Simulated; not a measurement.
# TePtSe: one candidate of a structure search, part 2 of 3

Aim: relax a trial structure of TePtSe and see where it ends.

DFT PBE, scalar-relativistic, plane waves, PAW. Earlier steps stand in the parts before.

### Step 4. Coarse relaxation

The input, input.yaml:

```yaml
crystal:
  lattice:
    - [4.29875039, 0.0, 0.0]
    - [0.0, 3.52277601, 0.0]
    - [-0.89761037, 0.0, 5.4336413]
  atoms:
    - { symbol: Te, position: [0.5, 0.0, 0.5] }
    - { symbol: Pt, position: [0.0, 0.0, 0.0] }
    - { symbol: Se, position: [0.5, 0.0, 0.0] }
basis:
  ecutwfc: 420
kpoints:
  mp_grid: { grid: [4, 6, 4] }
hamiltonian:
  xc: pbe
scf:
  occupations: { method: gaussian, width: 0.1 }
  lower_state_search: "off"
output:
  forces: true
  stress: true
  eigenvalues: true
relax:
  adjacent_minimum: "off"
  f_tol: 0.04
  max_steps: 70
  cell: { stress_tol: 0.4 }
```

The run is started by

```bash
> dft run input.yaml --threads 4 --pin off --max-ram 8192MiB --backend cpu --events-out ev --progress --plain --runs-dir out
```

The log of the run:

```text
Warning: RAYON_NUM_THREADS=4 ignored (pool sized by the plan → 4); use --threads N
Engine: dft, aarch64-unknown-linux-gnu
Pseudopotentials: kind: paw
Pseudopotential: Te, paw, valence charge 16, recommended cutoff 420 eV (normal), Te.paw
Pseudopotential: Pt, paw, valence charge 18, recommended cutoff 420 eV (normal), Pt.paw
Pseudopotential: Se, paw, valence charge 16, recommended cutoff 420 eV (normal), Se.paw
Functional definition: PBE
  parameter kappa = 0.804
  parameter beta = 0.06672455060314922
  exchange = pbe_x(kappa = kappa, mu = beta*pi^2/3)
  correlation = pbe_c(beta = beta)
Crystal: 3 atoms, lattice volume = 82.285 Å³
Basis set: ecut = 420 eV, 1609 PW (Γ), exchange–correlation on 60×48×80 points (8 copies of the dense FFT grid, shifted against one another)
Bands: 30, of which v1, the nominal top of the filled ones, is band 25 counted from 1 (24 counted from 0)
Symmetry: 4 space group operations
Space group: P2/m (ITA 10), of the structure as read, at distance tolerance 4.3e-5 Å
k-points: 40 of 96
Non-local potential: Te, projectors of the file, l = 0: 2, l = 1: 2, l = 2: 2, l = 3: 2
Non-local potential: Pt, projectors of the file, l = 0: 3, l = 1: 2, l = 2: 2, l = 3: 1
Non-local potential: Se, projectors of the file, l = 0: 2, l = 1: 2, l = 2: 3, l = 3: 1
PAW form: soft (Blöchl's): semilocal exchange-correlation on the pseudo side does not see the compensation charge
PAW one-centre angular grid: Te, 590 points (default); XC on 64 Gauss nodes
PAW one-centre angular grid: Pt, 590 points (default); XC on 64 Gauss nodes
PAW one-centre angular grid: Se, 590 points (default); XC on 64 Gauss nodes
Initial density: superposition of atomic densities (neutral atoms: chi_scale 0, normalization atom), corrected by the library's trained network
Initial wavefunctions: pseudopotential atomic-orbital guess
Functional: x = pbe(κ = 0.804, μ = 0.2195149727645171), c = pbe(β = 0.06672455060314922)
SCF iter   1: F=—  HF=-24969.821507 eV  |F-HF|=—  |Δ(HF+E_count)|=         —  Δρ=5.09e-3  dr2=1.27e-2  ethr=1.77e-3  ⟨swp⟩=6.6  Hψ=5252  notcnv=0
preconditioner: auto → LDOS  [metal: Δε(μ)=0.028 eV  Ē_g=8.826 eV  σ=0.100 eV  W_gap=0.15  n_scr=24 (ndim 8)  ℏωp=19.2 eV  f_vac=0.091  D(μ)=2.41/eV (n_scr^D=14)  β→1.0]
SCF iter   2: F=—  HF=-24969.821360 eV  |F-HF|=—  |Δ(HF+E_count)|=   1.47e-4  Δρ=1.43e-3  dr2=1.28e-3  ethr=2.54e-5  ⟨swp⟩=2.0  Hψ=2116  notcnv=0  defer=5
SCF iter   3: F=—  HF=-24969.821224 eV  |F-HF|=—  |Δ(HF+E_count)|=   1.36e-4  Δρ=3.52e-4  dr2=1.86e-4  ethr=2.56e-6  ⟨swp⟩=2.0  Hψ=2060  notcnv=0  defer=5
SCF iter   4: F=—  HF=-24969.821205 eV  |F-HF|=—  |Δ(HF+E_count)|=   1.92e-5  Δρ=1.26e-4  dr2=1.20e-5  ethr=3.71e-7  ⟨swp⟩=2.2  Hψ=1715  notcnv=0  defer=5
SCF iter   5: F=—  HF=-24969.821145 eV  |F-HF|=—  |Δ(HF+E_count)|=   6.01e-5  Δρ=2.67e-5  dr2=1.37e-6  ethr=2.39e-8  ⟨swp⟩=2.0  Hψ=2011  notcnv=0  defer=5
SCF iter   6: F=-24969.821144 eV  HF=-24969.821144 eV  |F-HF|=2.81e-8  |Δ(HF+E_count)|=   2.92e-7  Δρ=6.67e-6  dr2=6.61e-8  ethr=2.00e-10  ⟨swp⟩=6.5  Hψ=6033  notcnv=0
SCF 1 converged in 6 iterations: F = -24969.821144 eV  dr2 = 6.61e-8
relax step   1: F+E_penalty+E_count = -24969.82114445 eV  Δ(F+E_penalty+E_count) = +0.000e0 eV  max|allowed force component| = 0.000e0 eV/Å  Δτ_max = 0.0000 Å  P = +12.745 GPa  Ω = 82.285 Å³  (6 SCF iters, dr2 threshold 1.00e-7 eV, accepted)
Crystal: 3 atoms, lattice volume = 86.558 Å³
Basis set: ecut = 420 eV, 1683 PW (Γ), exchange–correlation on 60×48×80 points (8 copies of the dense FFT grid, shifted against one another)
Initial density: handed on by an earlier stage of this run
Initial wavefunctions: those handed on with the density
iter 1 solved again at ethr=7.27e-5 eV; its pass at ethr=3.10e-3 eV (dr2=3.63e-2 eV) is discarded
SCF iter   1: F=—  HF=-24970.433252 eV  |F-HF|=—  |Δ(HF+E_count)|=         —  Δρ=5.50e-3  dr2=3.72e-2  ethr=7.27e-5  ⟨swp⟩=2.0  Hψ=6903  notcnv=0
preconditioner: auto → LDOS  [metal: Δε(μ)=0.009 eV  Ē_g=8.418 eV  σ=0.100 eV  W_gap=0.05  n_scr=26 (ndim 8)  ℏωp=18.7 eV  f_vac=0.102  D(μ)=2.95/eV (n_scr^D=26)  β→1.0]
SCF iter   2: F=—  HF=-24970.428443 eV  |F-HF|=—  |Δ(HF+E_count)|=   4.81e-3  Δρ=1.38e-3  dr2=1.68e-3  ethr=7.27e-5  ⟨swp⟩=2.7  Hψ=2005  notcnv=0
SCF iter   3: F=—  HF=-24970.428166 eV  |F-HF|=—  |Δ(HF+E_count)|=   2.77e-4  Δρ=5.00e-4  dr2=2.46e-4  ethr=3.35e-6  ⟨swp⟩=2.0  Hψ=2146  notcnv=0
SCF iter   4: F=—  HF=-24970.427971 eV  |F-HF|=—  |Δ(HF+E_count)|=   1.95e-4  Δρ=1.53e-4  dr2=2.75e-5  ethr=4.92e-7  ⟨swp⟩=2.0  Hψ=1980  notcnv=0
SCF iter   5: F=—  HF=-24970.427969 eV  |F-HF|=—  |Δ(HF+E_count)|=   2.13e-6  Δρ=3.46e-5  dr2=1.44e-6  ethr=5.49e-8  ⟨swp⟩=2.2  Hψ=1977  notcnv=0
SCF iter   6: F=-24970.427969 eV  HF=-24970.427969 eV  |F-HF|=8.20e-8  |Δ(HF+E_count)|=   1.94e-7  Δρ=1.38e-5  dr2=1.98e-7  ethr=6.00e-10  ⟨swp⟩=7.1  Hψ=6210  notcnv=0
SCF 2 converged in 6 iterations: F = -24970.427969 eV  dr2 = 1.98e-7
relax step   2: F+E_penalty+E_count = -24970.42796882 eV  Δ(F+E_penalty+E_count) = -6.068e-1 eV  max|allowed force component| = 4.733e-30 eV/Å  Δτ_max = 0.0000 Å  P = +3.887 GPa  Ω = 86.558 Å³  energy of the carried Pulay correction = -1.306e-3 eV  (6 SCF iters, dr2 threshold 3.00e-7 eV, accepted)
Crystal: 3 atoms, lattice volume = 86.231 Å³
Basis set: ecut = 420 eV, 1689 PW (Γ), exchange–correlation on 60×48×80 points (8 copies of the dense FFT grid, shifted against one another)
iter 1 solved again at ethr=4.16e-5 eV; its pass at ethr=3.10e-3 eV (dr2=2.08e-2 eV) is discarded
SCF iter   1: F=—  HF=-24970.783661 eV  |F-HF|=—  |Δ(HF+E_count)|=         —  Δρ=5.12e-3  dr2=2.12e-2  ethr=4.16e-5  ⟨swp⟩=1.8  Hψ=7252  notcnv=0
preconditioner: auto → LDOS  [metal: Δε(μ)=0.058 eV  Ē_g=8.295 eV  σ=0.100 eV  W_gap=0.31  n_scr=26 (ndim 8)  ℏωp=18.8 eV  f_vac=0.106  D(μ)=2.45/eV (n_scr^D=14)  β→1.0]
SCF iter   2: F=—  HF=-24970.780444 eV  |F-HF|=—  |Δ(HF+E_count)|=   3.22e-3  Δρ=1.38e-3  dr2=1.27e-3  ethr=4.16e-5  ⟨swp⟩=2.3  Hψ=1776  notcnv=0
SCF iter   3: F=—  HF=-24970.780305 eV  |F-HF|=—  |Δ(HF+E_count)|=   1.39e-4  Δρ=2.46e-4  dr2=5.89e-5  ethr=2.53e-6  ⟨swp⟩=2.0  Hψ=2053  notcnv=0
SCF iter   4: F=—  HF=-24970.780239 eV  |F-HF|=—  |Δ(HF+E_count)|=   6.59e-5  Δρ=9.00e-5  dr2=1.09e-5  ethr=1.18e-7  ⟨swp⟩=2.1  Hψ=2107  notcnv=0
SCF iter   5: F=—  HF=-24970.780240 eV  |F-HF|=—  |Δ(HF+E_count)|=   1.57e-6  Δρ=3.07e-5  dr2=9.84e-7  ethr=2.18e-8  ⟨swp⟩=2.0  Hψ=2034  notcnv=0
SCF iter   6: F=-24970.780241 eV  HF=-24970.780241 eV  |F-HF|=3.94e-8  |Δ(HF+E_count)|=   3.72e-7  Δρ=1.05e-5  dr2=6.73e-8  ethr=6.00e-10  ⟨swp⟩=7.0  Hψ=6168  notcnv=0
SCF 3 converged in 6 iterations: F = -24970.780241 eV  dr2 = 6.73e-8
relax step   3: F+E_penalty+E_count = -24970.78024063 eV  Δ(F+E_penalty+E_count) = -3.523e-1 eV  max|allowed force component| = 1.683e-29 eV/Å  Δτ_max = 0.0000 Å  P = +0.475 GPa  Ω = 86.231 Å³  energy of the carried Pulay correction = -1.535e-3 eV  (6 SCF iters, dr2 threshold 3.00e-7 eV, accepted)
[... from here on, the SCF cycles and remarks between the steps are left out ...]
relax step   4: F+E_penalty+E_count = -24971.13404141 eV  Δ(F+E_penalty+E_count) = -3.538e-1 eV  max|allowed force component| = 3.366e-29 eV/Å  Δτ_max = 0.0000 Å  P = -0.576 GPa  Ω = 82.959 Å³  energy of the carried Pulay correction = -1.126e-3 eV  (6 SCF iters, dr2 threshold 3.00e-7 eV, accepted)
relax step   5: F+E_penalty+E_count = -24971.47529672 eV  Δ(F+E_penalty+E_count) = -3.413e-1 eV  max|allowed force component| = 0.000e0 eV/Å  Δτ_max = 0.0000 Å  P = -0.259 GPa  Ω = 78.489 Å³  energy of the carried Pulay correction = -4.184e-4 eV  (6 SCF iters, dr2 threshold 3.00e-7 eV, accepted)
relax step   6: F+E_penalty+E_count = -24971.62800144 eV  Δ(F+E_penalty+E_count) = -1.527e-1 eV  max|allowed force component| = 2.314e-29 eV/Å  Δτ_max = 0.0000 Å  P = +1.280 GPa  Ω = 74.677 Å³  energy of the carried Pulay correction = +2.343e-4 eV  (6 SCF iters, dr2 threshold 3.00e-7 eV, accepted)
relax step   7: F+E_penalty+E_count = -24971.66134894 eV  Δ(F+E_penalty+E_count) = -3.335e-2 eV  max|allowed force component| = 0.000e0 eV/Å  Δτ_max = 0.0000 Å  P = -0.712 GPa  Ω = 75.819 Å³  energy of the carried Pulay correction = -4.280e-5 eV  (5 SCF iters, dr2 threshold 3.00e-7 eV, accepted)
relax step   8: F+E_penalty+E_count = -24971.66285308 eV  Δ(F+E_penalty+E_count) = -1.504e-3 eV  max|allowed force component| = 1.262e-29 eV/Å  Δτ_max = 0.0000 Å  P = +0.283 GPa  Ω = 75.096 Å³  energy of the carried Pulay correction = +1.989e-4 eV  (5 SCF iters, dr2 threshold 3.00e-7 eV, accepted)
relax step   9: F+E_penalty+E_count = -24971.66352370 eV  Δ(F+E_penalty+E_count) = -6.706e-4 eV  max|allowed force component| = 7.363e-30 eV/Å  Δτ_max = 0.0000 Å  P = -0.012 GPa  Ω = 75.245 Å³  energy of the carried Pulay correction = +1.277e-4 eV  (4 SCF iters, dr2 threshold 3.00e-7 eV, accepted)
relax step  10: F+E_penalty+E_count = -24971.73578422 eV  Δ(F+E_penalty+E_count) = -7.226e-2 eV  max|allowed force component| = 8.415e-30 eV/Å  Δτ_max = 0.0000 Å  P = +1.422 GPa  Ω = 75.245 Å³  stress off target by 4.07e0 GPa  SCF on the basis re-selected at this cell (its energy is not comparable with the rows above)  (6 SCF iters)
relax step  11: F+E_penalty+E_count = -24971.78233042 eV  Δ(F+E_penalty+E_count) = -4.655e-2 eV  max|allowed force component| = 2.945e-29 eV/Å  Δτ_max = 0.0000 Å  P = +0.376 GPa  Ω = 76.286 Å³  energy of the carried Pulay correction = -1.589e-4 eV  (6 SCF iters, dr2 threshold 3.00e-7 eV, accepted)
relax step  12: F+E_penalty+E_count = -24971.82636402 eV  Δ(F+E_penalty+E_count) = -4.403e-2 eV  max|allowed force component| = 6.311e-29 eV/Å  Δτ_max = 0.0000 Å  P = +0.944 GPa  Ω = 75.885 Å³  energy of the carried Pulay correction = -5.065e-5 eV  (5 SCF iters, dr2 threshold 3.00e-7 eV, accepted)
relax step  13: F+E_penalty+E_count = -24971.83929719 eV  Δ(F+E_penalty+E_count) = -1.293e-2 eV  max|allowed force component| = 7.573e-29 eV/Å  Δτ_max = 0.0000 Å  P = -0.258 GPa  Ω = 77.303 Å³  energy of the carried Pulay correction = -2.533e-4 eV  (5 SCF iters, dr2 threshold 3.00e-7 eV, accepted)
relax step  14: F+E_penalty+E_count = -24971.83971112 eV  Δ(F+E_penalty+E_count) = -4.139e-4 eV  max|allowed force component| = 0.000e0 eV/Å  Δτ_max = 0.0000 Å  P = -0.016 GPa  Ω = 77.062 Å³  energy of the carried Pulay correction = -2.123e-4 eV  (4 SCF iters, dr2 threshold 3.00e-7 eV, accepted)
Basis set: ecut = 420 eV, 1499 PW (Γ), exchange–correlation on 72×40×90 points (8 copies of the dense FFT grid, shifted against one another)
iter 1 solved again at ethr=2.09e-7 eV; its pass at ethr=3.10e-3 eV (dr2=1.05e-4 eV) is discarded
SCF iter   1: F=—  HF=-24971.837312 eV  |F-HF|=—  |Δ(HF+E_count)|=         —  Δρ=6.84e-4  dr2=1.17e-5  ethr=2.09e-7  ⟨swp⟩=3.8  Hψ=7972  notcnv=0
preconditioner: auto → LDOS  [metal: Δε(μ)=0.013 eV  Ē_g=8.642 eV  σ=0.100 eV  W_gap=0.08  n_scr=18 (ndim 8)  ℏωp=19.8 eV  f_vac=0.111  D(μ)=1.44/eV (n_scr^D=6)  β→1.0]
SCF iter   2: F=—  HF=-24971.841135 eV  |F-HF|=—  |Δ(HF+E_count)|=   3.82e-3  Δρ=4.87e-5  dr2=2.33e-6  ethr=2.35e-8  ⟨swp⟩=2.1  Hψ=2165  notcnv=0
SCF iter   3: F=—  HF=-24971.841132 eV  |F-HF|=—  |Δ(HF+E_count)|=   2.46e-6  Δρ=2.73e-5  dr2=5.82e-7  ethr=4.66e-9  ⟨swp⟩=2.0  Hψ=2166  notcnv=0
SCF iter   4: F=—  HF=-24971.841133 eV  |F-HF|=—  |Δ(HF+E_count)|=   3.21e-7  Δρ=5.29e-6  dr2=2.00e-8  ethr=1.16e-9  ⟨swp⟩=2.6  Hψ=1998  notcnv=0
SCF iter   5: F=—  HF=-24971.841133 eV  |F-HF|=—  |Δ(HF+E_count)|=   1.84e-8  Δρ=1.68e-6  dr2=3.24e-9  ethr=4.01e-11  ⟨swp⟩=2.0  Hψ=2018  notcnv=0
SCF iter   6: F=-24971.841133 eV  HF=-24971.841133 eV  |F-HF|=2.18e-11  |Δ(HF+E_count)|=  3.42e-10  Δρ=2.04e-7  dr2=3.32e-11  ethr=3.84e-12  ⟨swp⟩=5.6  Hψ=4368  notcnv=0
SCF 15 converged in 6 iterations: F = -24971.841133 eV  dr2 = 3.32e-11
relax step  15: F+E_penalty+E_count = -24971.84113261 eV  Δ(F+E_penalty+E_count) = -1.421e-3 eV  max|allowed force component| = 0.000e0 eV/Å  Δτ_max = 0.0000 Å  P = +0.034 GPa  Ω = 77.062 Å³  stress off target by 1.80e-1 GPa  SCF on the basis re-selected at this cell (its energy is not comparable with the rows above)  (6 SCF iters)
basis re-selected at this cell: Δ(F+E_penalty+E_count) = -1.421e-3 eV, ΔP = +0.050 GPa vs the last step (what re-selecting the basis moved, of the pressure what is left beyond the Pulay correction that the steps carried, after the strain that the cell walked since its last selection, with what the two solves' SCF thresholds leave and, on support functions, any second-order correction that the steps lacked; it is no measure of the basis error at this ecutwfc). The dense FFT grid was sized anew with the basis: this SCF ran on 36×20×45 points, the steps before it on 36×20×40, so part of this shift can come from that change (see relax.cell in the input reference). This SCF's stress stands 1.80e-1 GPa from its target on what of the cell is left free (relax.cell.stress_tol is 4.00e-1 GPa) and its largest allowed force component is 0.00e0 eV/Å (relax.f_tol is 4.00e-2 eV/Å): within both
SCF converged after 6 iterations
Free energy (F): -24971.841133 eV
Harris-Foulkes:  -24971.841133 eV  (|F-HF|=2.18e-11)
Internal energy: -24971.833913 eV  (E = F + TS)
E sigma→0 (E₀):  -24971.837523 eV
Entropy (-TS):   -0.007220 eV (-2.407 meV/atom)
Fermi energy:    10.837281 eV
--- Per-component energies (eV) ---
  E_band       = -935.890955
  E_kinetic    = 936.111733
  E_local      = -6439.077289  (includes V_loc(G=0)·N_el)
  E_nonlocal   = -703.527450
  E_hartree    = 3113.545309
  E_xc         = -489.150798
  E_vxc        = -503.612395  (∫ρ·V_xc dr)
  E_paw        = -16029.467492  (= ΣΔE_a)
  E_vpaw       = -452.875435  (= ΣTr[D̂ρ^β])
  E_aug_tail   = -0.000567  (compensation charges beyond the density's cutoff)
  E_ewald      = -5360.267359
  E_smearing   = -0.007220  (= −TS)
  E_closure    = -0.000000  (closes the sum)
  Σ components = -24971.841133   (vs F -24971.841133, Δ=0.00e0)
--- Forces (eV/Å), atoms counted from 1 ---
  atom   1  Te     0.00000000     0.00000000     0.00000000
  atom   2  Pt     0.00000000     0.00000000     0.00000000
  atom   3  Se     0.00000000     0.00000000     0.00000000
  max |Σ_I F_I| component: 0.00e0 eV/Å
--- Stress (GPa, compression-positive) ---
        0.030327       0.000000      -0.056498
        0.000000      -0.085397       0.000000
       -0.056498       0.000000       0.158305
  P = ⅓ Tr σ = 0.0344 GPa (0.344 kbar)
--- Band table (eV; the first three rows and the last of 40) ---
  k-point 0: bands = ["-87.2524", "-41.6801", "-41.4619", "-41.2975", "-37.6890", "-37.6722", "-37.5727", "-37.5588", "-37.5336", "-26.8685", "-26.7287", "-26.6210", "-26.6040", "-26.5939", "-3.8777", "-2.0432", "5.1717", "6.1968", "6.7553", "7.6240", "7.8730", "8.4242", "9.2023", "9.4659", "9.7777", "10.5842", "13.1518", "14.7070", "15.7986", "18.2958"]
  k-point 1: bands = ["-87.2524", "-41.6802", "-41.4621", "-41.2975", "-37.6890", "-37.6722", "-37.5727", "-37.5588", "-37.5336", "-26.8679", "-26.7286", "-26.6210", "-26.6034", "-26.5935", "-3.7776", "-2.1123", "4.8523", "6.1505", "6.4932", "7.1564", "7.8496", "8.9389", "9.1816", "9.4387", "9.7903", "11.7745", "13.1866", "15.3763", "15.9325", "18.6809"]
  k-point 2: bands = ["-87.2524", "-41.6803", "-41.4624", "-41.2975", "-37.6890", "-37.6722", "-37.5727", "-37.5588", "-37.5336", "-26.8672", "-26.7285", "-26.6209", "-26.6028", "-26.5929", "-3.6650", "-2.1929", "4.4150", "6.3062", "6.5688", "6.8277", "7.8016", "8.9916", "9.1573", "9.4167", "9.4862", "13.2187", "14.8157", "15.7625", "15.9809", "16.0742"]
  k-point 39: bands = ["-87.2453", "-41.6670", "-41.4738", "-41.4467", "-37.6778", "-37.6687", "-37.5783", "-37.5575", "-37.5277", "-26.7878", "-26.6942", "-26.6797", "-26.5982", "-26.5593", "-1.3329", "0.6639", "4.7414", "4.9158", "5.1185", "7.1850", "7.4718", "8.7809", "9.2404", "9.4060", "10.2916", "10.9429", "12.7735", "12.9507", "15.8485", "16.9861"]
--- Relaxed structure (13 steps of the walk, 13 accepted, 2 SCFs on fresh bases) ---
  F+E_penalty+E_count = -24971.84113261 eV   max|allowed force component| = 0.000e0 eV/Å   (the final SCF, on the basis selected at the relaxed cell)
  cell:  # Å, volume = 77.0617 Å³
    - [4.898655324116025, 0.0, -1.1506147586925757]
    - [0.0, 2.854720005216967, 0.0]
    - [-2.477257510921393, 0.0, 6.092459639887119]
  atoms:
    - { symbol: Te, position: [0.5000000000000001, 0.0, 0.5000000000000001] }
    - { symbol: Pt, position: [0.0, 0.0, 0.0] }
    - { symbol: Se, position: [0.5, 0.0, -1.3877787807814457e-17] }
```

Wall time 24 s (4 threads of Arm Neoverse V2, shared host); peak memory 0.47 GiB.

The steps of the relaxation:

```
step  E - E(step 1) (eV/cell)  largest force component (eV/Å)  pressure (GPa)  volume (Å³)
   1                   0.0000                          0.0000           12.75        82.28
   2                  -0.6068                          0.0000            3.89        86.56
   3                  -0.9591                          0.0000            0.48        86.23
   4                  -1.3129                          0.0000           -0.58        82.96
   5                  -1.6542                          0.0000           -0.26        78.49
   6                  -1.8069                          0.0000            1.28        74.68
   7                  -1.8402                          0.0000           -0.71        75.82
   8                  -1.8417                          0.0000            0.28        75.10
   9                  -1.8424                          0.0000           -0.01        75.24
  10                  -1.9146                          0.0000            1.42        75.24
  11                  -1.9612                          0.0000            0.38        76.29
  12                  -2.0052                          0.0000            0.94        75.88
  13                  -2.0182                          0.0000           -0.26        77.30
  14                  -2.0186                          0.0000           -0.02        77.06
  15                  -2.0200                          0.0000            0.03        77.06
```

Step 1 is the start. Steps 10, 15 each repeat the geometry before them on a plane-wave basis chosen anew, so the energy can jump there without any move.

|  | before | after | change |
| --- | --- | --- | --- |
| a (Å) | 4.299 | 5.032 | +17.1 % |
| b (Å) | 3.523 | 2.855 | -19.0 % |
| c (Å) | 5.507 | 6.577 | +19.4 % |
| β (°) | 99.38 | 125.35 | +26.1 % |
| volume (Å³/atom) | 27.43 | 25.69 | -6.3 % |
| shortest distance (Å) | 2.149 | 2.516 | +17.1 % |
| space group (0.01 Å) | P2/m | P2/m | same |

The run keeps the 4 symmetry operations of the start, so it could not have lowered the symmetry.

### Step 5. Spin check on a coarse mesh

The input, input.yaml:

```yaml
crystal:
  lattice:
    - [5.0319716123, 0.0, 0.0]
    - [0.0, 2.8547200052, 0.0]
    - [-1.2272393626, 0.0, 5.3645952081]
  atoms:
    - { symbol: Te, position: [0.0, 0.0, 0.5] }
    - { symbol: Pt, position: [0.0, 0.0, 0.0], spin: 1.0 }
    - { symbol: Se, position: [0.5, 0.0, 0.0] }
basis:
  ecutwfc: 420
kpoints:
  mp_grid: { grid: [4, 6, 4] }
hamiltonian:
  xc: pbe
scf:
  occupations: { method: gaussian, width: 0.1 }
  lower_state_search: "off"
output:
  forces: true
  stress: true
  eigenvalues: true
  populations: true
magnetization:
  spin_polarized: true
```

The run is started by

```bash
> dft run input.yaml --threads 4 --pin off --max-ram 8192MiB --backend cpu --events-out ev --progress --plain --runs-dir out
```

The log of the run (excerpt; [...] marks lines left out):

```text
[...]
SCF converged after 16 iterations
Magnetization: -0.0000 μB (25.0000 up, 25.0000 down)
Absolute magnetization: 0.0000 μB (∫|ρ↑−ρ↓|, with the PAW one-centre terms)
Spin contamination: 0.0000 ħ² per cell (⟨S²⟩ above its minimum at these occupations)
Per-site moments (μB) at R_I (Å): [(9.79970302482329e-8, 1.1350310265526962), (5.099635353405698e-7, 1.037844145036875), (-1.2735105350785544e-6, 1.037844145036875)]
[...]
--- Stress (GPa, compression-positive) ---
        0.062182       0.000000       0.079076
        0.000000      -0.085427       0.000000
        0.079076       0.000000       0.126453
  P = ⅓ Tr σ = 0.0344 GPa (0.344 kbar)
--- Band table (eV; the first three rows and the last of 80) ---
[...]
--- Löwdin populations: 3 sites ---
  site symbol       q [e]    m [muB]
     0     Te     15.8094     0.0000
     1     Pt     17.9004     0.0000
     2     Se     16.0893    -0.0000
  spilling = 0.004019 (of n_electrons = 50.000000)
```

It took 5.3 s on 4 threads of Arm Neoverse V2, shared host; peak memory 0.49 GiB.

Site by site:

| atom | Löwdin electrons |
| --- | --- |
| Te1 | 15.81 |
| Pt2 | 17.90 |
| Se3 | 16.09 |

The Löwdin counts miss 0.20 of the 50 electrons, which the atomic orbitals do not span, so they are no charges.

The same cell is solved with trial moments on Pt. The largest site moment that stays is 0.00 μB and the cell's total 0.00 μB. The workflow keeps spin only above 0.25 μB on a site, so the next run goes without spin.

(Continued in part 3 of 3.)
